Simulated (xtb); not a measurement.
**GFN1-xTB run of [C6H12AlN6]3+ ([Al(dadH)3]3+)**

Aim: a geometry optimisation of [C6H12AlN6]3+ ([Al(dadH)3]3+). 

The calculation is run with xtb 6.7.1 later snapshot.

5 further runs of the same task are left out: 5 set aside as unsound or not needed.

**1. The molecule**

[C6H12AlN6]3+: 25 atoms, total charge +3, spin state singlet. SMILES: `C1C=[NH]->[Al+3]23(<-[NH]=1)(<-[NH]=CC=[NH]->2)<-[NH]=CC=[NH]->3`. All atoms were displaced at random from a relaxed shape. The run starts from this shape.

Some bond lengths: Al1–N2 2.138 Å, N2–C3 1.354 Å, C3–C4 1.437 Å, Al1–N5 1.895 Å, C4–N5 1.298 Å, Al1–N10 2.054 Å, N10–C11 1.302 Å, C11–C12 1.388 Å, Al1–N13 1.923 Å, C12–N13 1.323 Å, Al1–N18 1.976 Å, N18–C19 1.220 Å, C19–C20 1.451 Å, Al1–N21 1.881 Å, C20–N21 1.233 Å, N2–H6 0.916 Å. Some angles: Al1–N2–C3 105.2°, N2–Al1–N5 83.3°, N2–Al1–N10 86.9°, N2–Al1–N13 92.2°, N2–Al1–N18 89.7°, N2–Al1–N21 171.9°, N5–Al1–N10 166.4°, N5–Al1–N13 90.3°, N5–Al1–N18 97.4°, N5–Al1–N21 95.1°.

**2. A geometry optimisation at GFN1-xTB**

.CHRG reads:

```
3
```

.UHF reads:

```
0
```

geom.xyz reads:

```xyz
25

Al     0.03733    -0.00710    -0.05704
N      0.11719    -0.15766     2.07369
C      1.42925    -0.04218     2.38859
C      2.37701     0.01580     1.30973
N      1.91760     0.16230     0.10466
H     -0.55448    -0.09734     2.69300
H      1.67938    -0.03161     3.53107
H      3.46890     0.06055     1.68557
H      2.65350     0.14636    -0.53212
N     -2.00318     0.11955     0.14023
C     -2.30471     1.38424     0.07887
C     -1.37421     2.41072     0.00106
N     -0.15125     1.90532     0.01157
H     -2.75114    -0.55305     0.06484
H     -3.34612     1.70790     0.10826
H     -1.54030     3.43593    -0.10082
H      0.59120     2.69523    -0.13813
N     -0.03081    -1.97803    -0.18282
C      0.01741    -2.36152    -1.33984
C      0.02970    -1.29804    -2.32620
N      0.04044    -0.12883    -1.93411
H     -0.10958    -2.62130     0.54212
H     -0.06197    -3.43615    -1.62449
H     -0.00944    -1.58408    -3.48238
H      0.11947     0.46316    -2.74528
```

Run with:

```
$ xtb --opt lax --gfn 1 -- geom.xyz | tee geom.out
```

Standard output:

```text
* xtb version 6.7.1
[...]
          :  # basis functions                  82          :
[...]
          :  # electrons                        66          :
[...]
          :  Hamiltonian                  GFN1-xTB          :
[...]
          :  net charge                          3          :
          :  unpaired electrons                  0          :
[...]
   *** convergence criteria satisfied after 11 iterations ***
[...]
   *** GEOMETRY OPTIMIZATION CONVERGED AFTER 10 ITERATIONS ***
[...]
   *** convergence criteria satisfied after 3 iterations ***
[...]
         ::                     SUMMARY                     ::
         :::::::::::::::::::::::::::::::::::::::::::::::::::::
         :: total energy             -37.958856322890 Eh    ::
         :: gradient norm              0.001301050602 Eh/a0 ::
         :: HOMO-LUMO gap              2.992458970403 eV    ::
         ::.................................................::
         :: SCC energy               -38.430240658718 Eh    ::
         :: -> electrostatic           0.709702929023 Eh    ::
         :: repulsion energy           0.485953963442 Eh    ::
         :: dispersion energy         -0.014569627615 Eh    ::
         :: halogen bond corr.         0.000000000000 Eh    ::
         :: add. restraining           0.000000000000 Eh    ::
         :: total charge               3.000000000000 e     ::
         :::::::::::::::::::::::::::::::::::::::::::::::::::::
[...]
        33        2.0000           -0.9022144             -24.5505 (HOMO)
        34                         -0.7922435             -21.5580 (LUMO)
[...]
     #   Z sym  total        # sym  WBO       # sym  WBO       # sym  WBO
 ---------------------------------------------------------------------------
     1  13      3.520 --     5      0.515    21      0.515     2      0.515
                            10      0.515    13      0.514    18      0.514
     2   7      3.400 --     3      1.818     6      0.874     1      0.515
                             5      0.110
     3   6      3.895 --     2      1.818     4      1.053     7      0.937
     4   6      3.895 --     5      1.818     3      1.053     8      0.937
     5   7      3.400 --     4      1.818     9      0.874     1      0.515
                             2      0.110
     6   1      0.913 --     2      0.874
     7   1      0.973 --     3      0.937
     8   1      0.973 --     4      0.937
     9   1      0.913 --     5      0.874
    10   7      3.400 --    11      1.818    14      0.874     1      0.515
[...]
          | TOTAL ENERGY              -37.958856322890 Eh   |
          | GRADIENT NORM               0.001301050602 Eh/α |
          | HOMO-LUMO GAP               2.992458970403 eV   |
           -------------------------------------------------
[...]
```

Standard error:

```text
normal termination of xtb
```

Wall time 0.38 s (1 thread of Arm Neoverse V1, shared host).

Steps, from the record of the run:

| step | energy from the first frame kept (eV) |
| --- | --- |
| 0 | 0.0000 |
| 1 | -1.6601 |
| 2 | -2.0953 |
| 3 | -2.2021 |
| 4 | -2.2530 |
| 5 | -2.2664 |
| 6 | -2.2700 |
| 7 | -2.2712 |
| 8 | -2.2717 |
| 9 | -2.2720 |

After the run. Some bond lengths: Al1–N2 2.061 Å, N2–C3 1.277 Å, C3–C4 1.474 Å, Al1–N5 2.060 Å, C4–N5 1.277 Å, Al1–N10 2.061 Å, N10–C11 1.277 Å, C11–C12 1.473 Å, Al1–N13 2.062 Å, C12–N13 1.277 Å, Al1–N18 2.065 Å, N18–C19 1.277 Å, C19–C20 1.474 Å, Al1–N21 2.061 Å, C20–N21 1.277 Å, N2–H6 1.025 Å. Some angles: Al1–N2–C3 115.4°, N2–Al1–N5 77.7°, N2–Al1–N10 94.0°, N2–Al1–N13 95.5°, N2–Al1–N18 94.1°, N2–Al1–N21 167.8°, N5–Al1–N10 167.7°, N5–Al1–N13 94.1°, N5–Al1–N18 95.4°, N5–Al1–N21 94.1°.

**3. Results**

At GFN1-xTB:

```
               quantity          value
total energy at the end   -37.95886 Eh
            HOMO energy      -24.55 eV
            LUMO energy      -21.56 eV
          HOMO–LUMO gap        2.99 eV
      dispersion energy  -38.25 kJ/mol
```

What this shows: At the final geometry: Some bond lengths: Al1–N2 2.061 Å, N2–C3 1.277 Å, C3–C4 1.474 Å, Al1–N5 2.060 Å, C4–N5 1.277 Å, Al1–N10 2.061 Å, N10–C11 1.277 Å, C11–C12 1.473 Å, Al1–N13 2.062 Å, C12–N13 1.277 Å, Al1–N18 2.065 Å, N18–C19 1.277 Å, C19–C20 1.474 Å, Al1–N21 2.061 Å, C20–N21 1.277 Å, N2–H6 1.025 Å. Some angles: Al1–N2–C3 115.4°, N2–Al1–N5 77.7°, N2–Al1–N10 94.0°, N2–Al1–N13 95.5°, N2–Al1–N18 94.1°, N2–Al1–N21 167.8°, N5–Al1–N10 167.7°, N5–Al1–N13 94.1°, N5–Al1–N18 95.4°, N5–Al1–N21 94.1°. The optimisation took 10 steps and changed the energy by -2.272 eV. Mulliken charges run from -0.28 on N18 to +0.65 on Al1.
